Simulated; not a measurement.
# F2H4Si2: molecular dynamics

The plan is to follow the molecule's vibrations and see whether its bonds hold. The start is relaxed first. Runs: 250 steps of 0.5 fs under a Nosé-Hoover thermostat at 200 K; 250 steps of 0.5 fs under a Nosé-Hoover thermostat at 1000 K. SMILES of the start: F[SiH](F)[SiH3].

Program: an electronic-structure code. Level of theory: RKS PBE-D4/STO-3G. These are calculated values, not measurements.

## Step 1: Starting point

Bond lengths: Si1–H2 1.460 Å, Si1–F3 1.590 Å, Si1–F4 1.589 Å, Si1–Si5 2.218 Å, Si5–H6 1.460 Å, Si5–H7 1.460 Å, Si5–H8 1.460 Å. Angles: H2–Si1–F3 109.5°, H2–Si1–F4 109.5°, H2–Si1–Si5 109.5°, F3–Si1–F4 109.5°, F3–Si1–Si5 109.5°, F4–Si1–Si5 109.5°, Si1–Si5–H6 109.5°, Si1–Si5–H7 109.5°, Si1–Si5–H8 109.5°, H6–Si5–H7 109.4°, H6–Si5–H8 109.4°, H7–Si5–H8 109.4°.

As a file:

```xyz
8

Si    0.0000    0.0000    0.0000
H     0.0000    0.0000    1.4600
F     1.4994    0.0000   -0.5295
F    -0.7489    1.2974   -0.5295
Si   -1.0456   -1.8115   -0.7393
H    -1.7029   -2.4846    0.3772
H    -2.0454   -1.4265   -1.7311
H    -0.0777   -2.7173   -1.3511
```

## Step 2: Preparing the start

Contents of input.yaml:

```yaml
crystal:
  periodic: [false, false, false]
  atoms:
    - { symbol: Si, position_ang: [0.0, 0.0, 0.0] }
    - { symbol: H, position_ang: [0.0, 0.0, 1.46] }
    - { symbol: F, position_ang: [1.4994, 0.0, -0.5295] }
    - { symbol: F, position_ang: [-0.7489, 1.2974, -0.5295] }
    - { symbol: Si, position_ang: [-1.0456, -1.8115, -0.7393] }
    - { symbol: H, position_ang: [-1.7029, -2.4846, 0.3772] }
    - { symbol: H, position_ang: [-2.0454, -1.4265, -1.7311] }
    - { symbol: H, position_ang: [-0.0777, -2.7173, -1.3511] }
basis:
  gaussian: { orbitals: STO-3G }
hamiltonian:
  xc: pbe
  dispersion: d4
relax:
  f_tol: 0.02
  max_steps: 40
```

Started as:

```
> dft run input.yaml --threads 1 --pin off --max-ram 2048MiB --backend cpu --events-out ev --progress --plain --runs-dir out
```

What it wrote, shortened:

```text
Warning: RAYON_NUM_THREADS=1 ignored (pool sized by the plan → 1); use --threads N
[...]
Functional definition: PBE
[...]
432 factors; integrals over basis functions are off by at most 1.4e-5 eV
[...]
mean field -20978.87801386 eV, -770.9595470152 hartree, gradient 7.5e-5 eV, S^2 0.000000; 0 other end points of the search recorded, 0 dependent functions left out
[...]
reference -20978.87803131 eV, -770.9595476565 hartree; 25, 25 occupied and 7, 7 virtual orbitals, 432 factors
relax step   1: F+E_penalty+E_count = -20979.03160857 eV  Δ(F+E_penalty+E_count) = +0.000e0 eV  max|allowed force component| = 2.461e0 eV/Å  Δτ_max = 0.0000 Å  (21 SCF iters, accepted)
[...]
relax step   3: F+E_penalty+E_count = -20979.28921179 eV  Δ(F+E_penalty+E_count) = -6.090e-2 eV  max|allowed force component| = 4.047e-1 eV/Å  Δτ_max = 0.0513 Å  (24 SCF iters, accepted)
[...]
relax step   5: F+E_penalty+E_count = -20979.29862550 eV  Δ(F+E_penalty+E_count) = -4.385e-4 eV  max|allowed force component| = 7.190e-3 eV/Å  Δτ_max = 0.0232 Å  (22 SCF iters, accepted)
[...]
relax step   7: F+E_penalty+E_count = -20979.29911129 eV  Δ(F+E_penalty+E_count) = -2.334e-4 eV  max|allowed force component| = 4.982e-2 eV/Å  Δτ_max = 0.0314 Å  (21 SCF iters, accepted)
[...]
relax step   9: F+E_penalty+E_count = -20979.29999368 eV  Δ(F+E_penalty+E_count) = -5.688e-4 eV  max|allowed force component| = 5.760e-2 eV/Å  Δτ_max = 0.0101 Å  (19 SCF iters, accepted)
[...]
relax step  10: F+E_penalty+E_count = -20979.30139879 eV  Δ(F+E_penalty+E_count) = -1.405e-3 eV  max|allowed force component| = 5.550e-2 eV/Å  Δτ_max = 0.0769 Å  (23 SCF iters, accepted)
[...]
relax step  11: F+E_penalty+E_count = -20979.30119592 eV  Δ(F+E_penalty+E_count) = +2.029e-4 eV  max|allowed force component| = 1.658e-1 eV/Å  Δτ_max = 0.1028 Å  (24 SCF iters, rejected (line search))
[...]
432 factors; integrals over basis functions are off by at most 1.6e-5 eV
mean field -20979.15271430 eV, -770.9696420701 hartree, gradient 7.8e-5 eV, S^2 0.000000; 0 other end points of the search recorded, 0 dependent functions left out
[...]
reference -20979.15273182 eV, -770.9696427139 hartree; 25, 25 occupied and 7, 7 virtual orbitals, 432 factors
```

## Step 3: The log goes on: start relaxed

The log, continued, shortened:

```text
relax step  12: F+E_penalty+E_count = -20979.30259136 eV  Δ(F+E_penalty+E_count) = -1.193e-3 eV  max|allowed force component| = 6.152e-2 eV/Å  Δτ_max = 0.0512 Å  (21 SCF iters, accepted)
[...]
relax step  14: F+E_penalty+E_count = -20979.30404411 eV  Δ(F+E_penalty+E_count) = -1.384e-3 eV  max|allowed force component| = 1.008e-1 eV/Å  Δτ_max = 0.0119 Å  (19 SCF iters, accepted)
[...]
relax step  16: F+E_penalty+E_count = -20979.30604134 eV  Δ(F+E_penalty+E_count) = -8.133e-4 eV  max|allowed force component| = 3.492e-2 eV/Å  Δτ_max = 0.0651 Å  (24 SCF iters, accepted)
[...]
relax step  18: F+E_penalty+E_count = -20979.30680017 eV  Δ(F+E_penalty+E_count) = -7.008e-4 eV  max|allowed force component| = 3.833e-2 eV/Å  Δτ_max = 0.0120 Å  (22 SCF iters, accepted)
[...]
reference -20979.15741139 eV, -770.9698146848 hartree; 25, 25 occupied and 7, 7 virtual orbitals, 432 factors
Total energy: -20979.30731234 eV, -770.9753234434 hartree
Atom 0 at     0.022124     0.003436     0.014377 Å, force    -0.004261     0.005471     0.001302 eV/Å
Atom 1 at     0.476219    -0.187250     1.405325 Å, force    -0.000847    -0.002958    -0.001391 eV/Å
Atom 2 at     1.348959     0.380445    -0.907836 Å, force    -0.002897     0.003853    -0.000833 eV/Å
Atom 3 at    -0.929928     1.361948    -0.029569 Å, force     0.006734    -0.005266    -0.001347 eV/Å
Atom 4 at    -1.071790    -1.850237    -0.754638 Å, force    -0.000032    -0.006124     0.002555 eV/Å
Atom 5 at    -2.162239    -2.214367     0.138763 Å, force    -0.000563     0.002490     0.001012 eV/Å
Atom 6 at    -1.636321    -1.646967    -2.080659 Å, force     0.001980     0.002014    -0.001568 eV/Å
Atom 7 at    -0.168124    -2.989508    -0.829062 Å, force    -0.000113     0.000521     0.000271 eV/Å
Dipole moment:    -0.023660    -0.101882     0.052614 e Å
```

Run time: 28 s. Hardware: 1 thread of Arm Neoverse V1, shared host; peak memory 0.1 GiB.

The steps of the relaxation:

| step | energy from step 1 (eV) | largest force component (eV/Å) |
| --- | --- | --- |
| 1 | 0.0000 | 2.4608 |
| 2 | -0.1967 | 1.2233 |
| 3 | -0.2576 | 0.4047 |
| 4 | -0.2666 | 0.0476 |
| 5 | -0.2670 | 0.0072 |
| 6 | -0.2673 | 0.0413 |
| 7 | -0.2675 | 0.0498 |
| 8 | -0.2678 | 0.0749 |
| 9 | -0.2684 | 0.0576 |
| 10 | -0.2698 | 0.0555 |
| 11x | -0.2696 | 0.1658 |
| 12 | -0.2710 | 0.0615 |
| 13 | -0.2711 | 0.1498 |
| 14 | -0.2724 | 0.1008 |
| 15 | -0.2736 | 0.0048 |
| 16 | -0.2744 | 0.0349 |
| 17 | -0.2745 | 0.0940 |
| 18 | -0.2752 | 0.0383 |
| 19 | -0.2755 | 0.0048 |
| 20 | -0.2757 | 0.0067 |

Step 1 is the start. 1 step was tried and not accepted (marked x).

After: Bond lengths: Si1–H2 1.476 Å, Si1–F3 1.659 Å, Si1–F4 1.659 Å, Si1–Si5 2.286 Å, Si5–H6 1.456 Å, Si5–H7 1.455 Å, Si5–H8 1.456 Å. Angles: H2–Si1–F3 107.9°, H2–Si1–F4 107.9°, H2–Si1–Si5 111.1°, F3–Si1–F4 105.0°, F3–Si1–Si5 112.3°, F4–Si1–Si5 112.4°, Si1–Si5–H6 110.8°, Si1–Si5–H7 112.3°, Si1–Si5–H8 110.8°, H6–Si5–H7 107.7°, H6–Si5–H8 107.5°, H7–Si5–H8 107.7°.

## Step 4: Run 1

250 steps of 0.5 fs under a Nosé-Hoover thermostat at 200 K, from the relaxed start.

Contents of input.yaml:

```yaml
crystal:
  periodic: [false, false, false]
  atoms:
    - { symbol: Si, position_ang: [0.022124, 0.003436, 0.014377] }
    - { symbol: H, position_ang: [0.476219, -0.18725, 1.405325] }
    - { symbol: F, position_ang: [1.348959, 0.380445, -0.907836] }
    - { symbol: F, position_ang: [-0.929928, 1.361948, -0.029569] }
    - { symbol: Si, position_ang: [-1.07179, -1.850237, -0.754638] }
    - { symbol: H, position_ang: [-2.162239, -2.214367, 0.138763] }
    - { symbol: H, position_ang: [-1.636321, -1.646967, -2.080659] }
    - { symbol: H, position_ang: [-0.168124, -2.989508, -0.829062] }
basis:
  gaussian: { orbitals: STO-3G }
hamiltonian:
  xc: pbe
  dispersion: d4
md:
  timestep: 0.5
  n_steps: 250
  ensemble: nvt_nose_hoover
  temperature: 200.0
  initial_velocities: maxwell_boltzmann
  seed: 177060
  nose_hoover: { tau: 3.0, chain_length: 1 }
```

Started as:

```
> dft run input.yaml --threads 1 --pin off --max-ram 2048MiB --backend cpu --events-out ev --progress --plain --runs-dir out
```

What it wrote, shortened:

```text
Warning: RAYON_NUM_THREADS=1 ignored (pool sized by the plan → 1); use --threads N
[...]
[... 1 set-up line as earlier in the session ...]
[...]
425 factors; integrals over basis functions are off by at most 8.2e-6 eV
[...]
mean field -20979.15740833 eV, -770.9698145724 hartree, gradient 1.9e-5 eV, S^2 0.000000; 0 other end points of the search recorded, 0 dependent functions left out
[...]
reference -20979.15742583 eV, -770.9698152155 hartree; 25, 25 occupied and 7, 7 virtual orbitals, 425 factors
md step     0: t =     0.00 fs  T =   200.0 K  F+E_penalty+E_count = -20979.30730929 eV  E_kin = 0.155112 eV  conserved = -20979.15219729 eV  (21 SCF iters)
[...]
md step    18: t =     9.00 fs  T =   185.7 K  F+E_penalty+E_count = -20979.15156924 eV  E_kin = 0.144041 eV  conserved = -20979.15115007 eV  (20 SCF iters)
[...]
md step    36: t =    18.00 fs  T =   219.9 K  F+E_penalty+E_count = -20979.17245910 eV  E_kin = 0.170579 eV  conserved = -20979.15161558 eV  (20 SCF iters)
[...]
md step    54: t =    27.00 fs  T =   171.0 K  F+E_penalty+E_count = -20979.20585791 eV  E_kin = 0.132583 eV  conserved = -20979.15172477 eV  (21 SCF iters)
[...]
md step    72: t =    36.00 fs  T =   219.2 K  F+E_penalty+E_count = -20979.13775336 eV  E_kin = 0.170035 eV  conserved = -20979.15141343 eV  (19 SCF iters)
md step    73: t =    36.50 fs  T =   222.5 K  F+E_penalty+E_count = -20979.14531514 eV  E_kin = 0.172598 eV  conserved = -20979.15155338 eV  (20 SCF iters)
md step    74: t =    37.00 fs  T =   223.3 K  F+E_penalty+E_count = -20979.15198525 eV  E_kin = 0.173187 eV  conserved = -20979.15165995 eV  (20 SCF iters)
```

## Step 5: The output, continued: dynamics from the start

The log, continued, shortened:

```text
md step    75: t =    37.50 fs  T =   219.7 K  F+E_penalty+E_count = -20979.15627559 eV  E_kin = 0.170396 eV  conserved = -20979.15171888 eV  (20 SCF iters)
[...]
md step    99: t =    49.50 fs  T =   242.0 K  F+E_penalty+E_count = -20979.16119510 eV  E_kin = 0.187696 eV  conserved = -20979.15182205 eV  (23 SCF iters)
[...]
md step   123: t =    61.50 fs  T =   243.3 K  F+E_penalty+E_count = -20979.22399826 eV  E_kin = 0.188663 eV  conserved = -20979.15187911 eV  (23 SCF iters)
[...]
md step   147: t =    73.50 fs  T =   216.1 K  F+E_penalty+E_count = -20979.16411934 eV  E_kin = 0.167582 eV  conserved = -20979.15148614 eV  (20 SCF iters)
[...]
md step   171: t =    85.50 fs  T =   157.0 K  F+E_penalty+E_count = -20979.18086682 eV  E_kin = 0.121778 eV  conserved = -20979.15135385 eV  (19 SCF iters)
md step   172: t =    86.00 fs  T =   172.5 K  F+E_penalty+E_count = -20979.19757247 eV  E_kin = 0.133787 eV  conserved = -20979.15153247 eV  (19 SCF iters)
```

## Step 6: The log goes on: dynamics from the start

The log, continued, shortened:

```text
md step   173: t =    86.50 fs  T =   191.2 K  F+E_penalty+E_count = -20979.21618239 eV  E_kin = 0.148252 eV  conserved = -20979.15174231 eV  (19 SCF iters)
[...]
md step   192: t =    96.00 fs  T =   206.5 K  F+E_penalty+E_count = -20979.18238779 eV  E_kin = 0.160141 eV  conserved = -20979.15158129 eV  (20 SCF iters)
[...]
md step   211: t =   105.50 fs  T =   191.0 K  F+E_penalty+E_count = -20979.14370019 eV  E_kin = 0.148157 eV  conserved = -20979.15144570 eV  (20 SCF iters)
[...]
md step   230: t =   115.00 fs  T =   187.4 K  F+E_penalty+E_count = -20979.21780425 eV  E_kin = 0.145322 eV  conserved = -20979.15170895 eV  (20 SCF iters)
[...]
md step   249: t =   124.50 fs  T =   240.6 K  F+E_penalty+E_count = -20979.18770553 eV  E_kin = 0.186611 eV  conserved = -20979.15170639 eV  (20 SCF iters)
[...]
md step   250: t =   125.00 fs  T =   251.2 K  F+E_penalty+E_count = -20979.19425363 eV  E_kin = 0.194811 eV  conserved = -20979.15180192 eV  (22 SCF iters)
Total energy: -20979.19427124 eV, -770.9711692593 hartree
Atom 0 at    -0.019917     0.063697     0.020583 Å, force     0.117775    -1.670992     1.686821 eV/Å
Atom 1 at     0.374509    -0.041016     1.485098 Å, force    -0.288858     0.061725    -0.795736 eV/Å
Atom 2 at     1.364798     0.236291    -0.816238 Å, force     0.860216     0.466623    -0.597028 eV/Å
Atom 3 at    -0.936160     1.394211    -0.129512 Å, force    -0.548850     1.002902    -0.270742 eV/Å
Atom 4 at    -1.038595    -1.842224    -0.751556 Å, force     0.289763     0.172734    -0.530030 eV/Å
Atom 5 at    -0.603998    -3.065561    -0.090192 Å, force    -0.026399     0.076805     0.066334 eV/Å
Atom 6 at    -2.475680    -1.745385    -0.682899 Å, force    -0.364459    -0.062988     0.136205 eV/Å
Atom 7 at    -0.719902    -1.979484    -2.179161 Å, force    -0.039187    -0.046810     0.304175 eV/Å
Dipole moment:    -0.036955    -0.041902     0.059387 e Å
```

Wall time 5.5 min (1 thread of Arm Neoverse V1, shared host); peak memory 0.084 GiB.

## Step 7: What the atoms did

One step in 10; energies are changes from step 0:

| time (fs) | T (K) | potential energy change (meV/atom) | conserved energy change (meV/atom) |
| --- | --- | --- | --- |
| 0.0 | 200 | 0.0 | 0.00 |
| 5.0 | 188 | 7.4 | 0.05 |
| 10.0 | 169 | 22.4 | 0.15 |
| 15.0 | 187 | 22.5 | 0.12 |
| 20.0 | 237 | 12.0 | 0.03 |
| 25.0 | 188 | 10.2 | 0.03 |
| 30.0 | 185 | 16.6 | 0.08 |
| 35.0 | 216 | 22.4 | 0.13 |
| 40.0 | 160 | 20.5 | 0.09 |
| 45.0 | 211 | 18.2 | 0.06 |
| 50.0 | 237 | 18.5 | 0.05 |
| 55.0 | 215 | 18.9 | 0.07 |
| 60.0 | 196 | 17.0 | 0.12 |
| 65.0 | 139 | 11.2 | 0.08 |
| 70.0 | 183 | 10.7 | 0.04 |
| 75.0 | 315 | 15.6 | 0.02 |
| 80.0 | 213 | 23.2 | 0.10 |
| 85.0 | 149 | 17.3 | 0.12 |
| 90.0 | 156 | 10.2 | 0.06 |
| 95.0 | 228 | 11.0 | 0.02 |
| 100.0 | 278 | 18.7 | 0.05 |
| 105.0 | 175 | 22.5 | 0.12 |
| 110.0 | 161 | 15.8 | 0.10 |
| 115.0 | 187 | 11.2 | 0.06 |
| 120.0 | 213 | 12.7 | 0.04 |
| 125.0 | 251 | 14.1 | 0.05 |

time (fs), T (K) and a bar:
```
      0.0        200 ###########
      5.5        215 ##############
     11.0        203 ############
     16.5        165 #####
     21.5        175 #######
     27.0        171 ######
     32.5        264 #######################
     38.0        211 #############
     43.5        203 ############
     49.0        239 ##################
     54.5        197 ###########
     60.0        196 ###########
     65.0        139 
     70.5        172 ######
     76.0        301 ##############################
     81.5        269 ########################
     87.0        208 #############
     92.5        149 ##
     98.0        179 #######
    103.5        176 #######
    108.5        201 ############
    114.0        206 ############
    119.5        211 #############
    125.0        251 #####################
```

## Step 8: Snapshots as a file

Extended XYZ, with forces in eV/Å:

```xyz
8
time_fs=15.5 T=168 dE=0.1882
Si    0.011   -0.015   -0.032    0.824    0.799    0.919
H     0.369   -0.327    1.411    0.052    0.434   -0.813
F     1.427    0.414   -0.884   -1.222   -0.416    0.638
F    -0.952    1.359   -0.029    0.430   -0.410   -0.092
Si   -1.094   -1.847   -0.724   -1.094    0.413   -1.716
H    -2.022   -2.419    0.236   -0.017    0.124    0.160
H    -1.850   -1.573   -2.004    0.537   -0.285    1.061
H    -0.123   -2.844   -1.033    0.490   -0.659   -0.156
8
time_fs=31.0 T=230 dE=0.1254
Si    0.033    0.012   -0.059   -0.043   -0.716    1.957
H     0.536   -0.149    1.374   -0.556   -0.112   -0.801
F     1.413    0.417   -0.823    0.628    0.234   -0.947
F    -0.944    1.332   -0.041   -0.264    0.490   -0.209
Si   -1.114   -1.862   -0.737    0.020    0.173   -0.153
H    -1.803   -2.395    0.434   -0.013   -0.016   -0.121
H    -2.111   -1.621   -1.794    0.276   -0.025    0.290
H    -0.189   -2.883   -1.211   -0.048   -0.027   -0.015
8
time_fs=47.0 T=195 dE=0.1714
Si    0.040    0.009   -0.014   -0.103   -0.374   -0.136
H     0.361   -0.260    1.420    0.082    0.216   -0.409
F     1.435    0.435   -0.836   -0.473   -0.164    0.270
F    -0.952    1.345   -0.080    0.237   -0.117   -0.013
Si   -1.118   -1.873   -0.754    1.557   -0.659    0.972
H    -1.573   -2.437    0.519    0.008   -0.087   -0.238
H    -2.291   -1.597   -1.480   -1.039    0.389   -0.813
H    -0.388   -2.970   -1.461   -0.268    0.796    0.367
8
time_fs=62.5 T=243 dE=0.0630
Si    0.028   -0.018    0.008    0.314    0.812   -0.707
H     0.407   -0.174    1.407    0.120   -0.027    0.363
F     1.421    0.438   -0.839   -0.776   -0.447    0.388
F    -0.939    1.348   -0.121    0.273   -0.445    0.077
Si   -1.111   -1.862   -0.735    0.430    0.074   -0.196
H    -1.475   -2.739    0.371   -0.015    0.027   -0.046
H    -2.315   -1.382   -1.380   -0.240   -0.091   -0.068
H    -0.363   -2.643   -1.724   -0.105    0.097    0.188
8
time_fs=78.0 T=166 dE=0.2316
Si    0.036    0.004    0.017   -1.280   -0.945    0.225
H     0.459   -0.086    1.372    0.252   -0.201    1.306
F     1.347    0.394   -0.818    1.706    0.231   -1.248
F    -0.907    1.315   -0.150   -0.826    1.031   -0.022
Si   -1.093   -1.836   -0.730   -1.456    0.532   -0.321
H    -1.338   -2.942    0.174    0.140   -0.006    0.308
H    -2.451   -1.446   -1.268    1.133   -0.239    0.416
H    -0.346   -2.355   -1.828    0.332   -0.404   -0.665
8
time_fs=94.0 T=213 dE=0.0758
Si    0.013   -0.009    0.081    0.290    0.862   -1.438
H     0.376   -0.128    1.488    0.142    0.029    0.329
F     1.369    0.353   -0.868   -0.575   -0.300    0.734
F    -0.930    1.350   -0.175    0.186   -0.221    0.342
Si   -1.074   -1.820   -0.750   -0.021   -0.247   -0.002
H    -1.016   -2.923    0.204   -0.132    0.009   -0.115
H    -2.466   -1.513   -1.074    0.117   -0.077    0.132
H    -0.438   -2.256   -1.985   -0.007   -0.054    0.018
8
time_fs=109.5 T=169 dE=0.1255
Si    0.004    0.025    0.082   -0.126    0.424   -0.698
H     0.361   -0.059    1.529   -0.063   -0.012   -0.402
F     1.364    0.278   -0.858   -0.137    0.149    0.450
F    -0.951    1.389   -0.161    0.462   -0.490    0.227
Si   -1.048   -1.826   -0.772    1.192   -0.752    0.183
H    -0.811   -2.951    0.141    0.026    0.128   -0.261
H    -2.444   -1.630   -0.747   -1.230    0.198   -0.144
H    -0.647   -2.259   -2.137   -0.125    0.355    0.645
8
time_fs=125.0 T=251 dE=0.1131
Si   -0.020    0.064    0.021    0.118   -1.671    1.687
H     0.374   -0.041    1.485   -0.289    0.062   -0.796
F     1.365    0.236   -0.816    0.860    0.467   -0.597
F    -0.936    1.394   -0.130   -0.549    1.003   -0.271
Si   -1.039   -1.842   -0.752    0.290    0.173   -0.530
H    -0.604   -3.066   -0.090   -0.026    0.077    0.066
H    -2.476   -1.745   -0.683   -0.364   -0.063    0.136
H    -0.720   -1.980   -2.179   -0.039   -0.047    0.304
```

Reading of run 1. Against a set 200 K the second half averages 198 K with a spread of 41 K. A thermostat time of 3 fs is as short as the fastest vibrations or shorter, so the thermostat can drive swings of its own. The conserved energy strays from its start by at most 0.18 meV/atom, 0.9 % of the mean kinetic energy, which is good for a step of 0.5 fs. The bonds all hold.

## Step 9: Run 2

250 steps of 0.5 fs under a Nosé-Hoover thermostat at 1000 K, from the relaxed start.

input.yaml, as its differences from that of step 4:

```diff
@@ -20,5 +20,5 @@
   ensemble: nvt_nose_hoover
-  temperature: 200.0
+  temperature: 1000.0
   initial_velocities: maxwell_boltzmann
-  seed: 177060
-  nose_hoover: { tau: 3.0, chain_length: 1 }
+  seed: 525869
+  nose_hoover: { tau: 20.0, chain_length: 5 }
```

Started as:

```
> dft run input.yaml --threads 1 --pin off --max-ram 2048MiB --backend cpu --events-out ev --progress --plain --runs-dir out
```

What it wrote, shortened:

```text
Warning: RAYON_NUM_THREADS=1 ignored (pool sized by the plan → 1); use --threads N
[...]
[... 1 set-up line as earlier in the session ...]
[...]
425 factors; integrals over basis functions are off by at most 8.2e-6 eV
[...]
mean field -20979.15740833 eV, -770.9698145724 hartree, gradient 1.9e-5 eV, S^2 0.000000; 0 other end points of the search recorded, 0 dependent functions left out
[...]
reference -20979.15742583 eV, -770.9698152155 hartree; 25, 25 occupied and 7, 7 virtual orbitals, 425 factors
md step     0: t =     0.00 fs  T =  1000.0 K  F+E_penalty+E_count = -20979.30730929 eV  E_kin = 0.775560 eV  conserved = -20978.53174929 eV  (21 SCF iters)
[...]
md step    18: t =     9.00 fs  T =   188.6 K  F+E_penalty+E_count = -20978.65627767 eV  E_kin = 0.146303 eV  conserved = -20978.52839843 eV  (23 SCF iters, 3 dispersion substeps)
[...]
md step    36: t =    18.00 fs  T =   886.8 K  F+E_penalty+E_count = -20979.06612871 eV  E_kin = 0.687765 eV  conserved = -20978.53142270 eV  (23 SCF iters, 3 dispersion substeps)
[...]
md step    54: t =    27.00 fs  T =   796.7 K  F+E_penalty+E_count = -20978.77936726 eV  E_kin = 0.617884 eV  conserved = -20978.53024681 eV  (23 SCF iters, 3 dispersion substeps)
[...]
md step    70: t =    35.00 fs  T =   696.8 K  F+E_penalty+E_count = -20978.53574570 eV  E_kin = 0.540392 eV  conserved = -20978.52694490 eV  (23 SCF iters, 3 dispersion substeps)
md step    71: t =    35.50 fs  T =   662.5 K  F+E_penalty+E_count = -20978.50466440 eV  E_kin = 0.513796 eV  conserved = -20978.52684213 eV  (23 SCF iters, 3 dispersion substeps)
```

## Step 10: More of the same log: dynamics from the start

Output, continued, shortened:

```text
md step    72: t =    36.00 fs  T =   664.2 K  F+E_penalty+E_count = -20978.50192376 eV  E_kin = 0.515114 eV  conserved = -20978.52698473 eV  (23 SCF iters, 3 dispersion substeps)
[...]
md step    94: t =    47.00 fs  T =   902.6 K  F+E_penalty+E_count = -20978.58875013 eV  E_kin = 0.700011 eV  conserved = -20978.52793017 eV  (23 SCF iters, 3 dispersion substeps)
[...]
md step   116: t =    58.00 fs  T =  1514.9 K  F+E_penalty+E_count = -20978.96357235 eV  E_kin = 1.174879 eV  conserved = -20978.53112549 eV  (23 SCF iters, 3 dispersion substeps)
[...]
md step   138: t =    69.00 fs  T =   793.0 K  F+E_penalty+E_count = -20978.38052484 eV  E_kin = 0.615056 eV  conserved = -20978.52600040 eV  (23 SCF iters, 3 dispersion substeps)
[...]
md step   160: t =    80.00 fs  T =  1356.6 K  F+E_penalty+E_count = -20978.82821785 eV  E_kin = 1.052151 eV  conserved = -20978.52929895 eV  (23 SCF iters, 3 dispersion substeps)
md step   161: t =    80.50 fs  T =  1288.1 K  F+E_penalty+E_count = -20978.77513440 eV  E_kin = 0.998978 eV  conserved = -20978.52795692 eV  (23 SCF iters, 3 dispersion substeps)
md step   162: t =    81.00 fs  T =  1227.2 K  F+E_penalty+E_count = -20978.72859016 eV  E_kin = 0.951752 eV  conserved = -20978.52687667 eV  (23 SCF iters, 3 dispersion substeps)
```

[end of part 1 of 2]
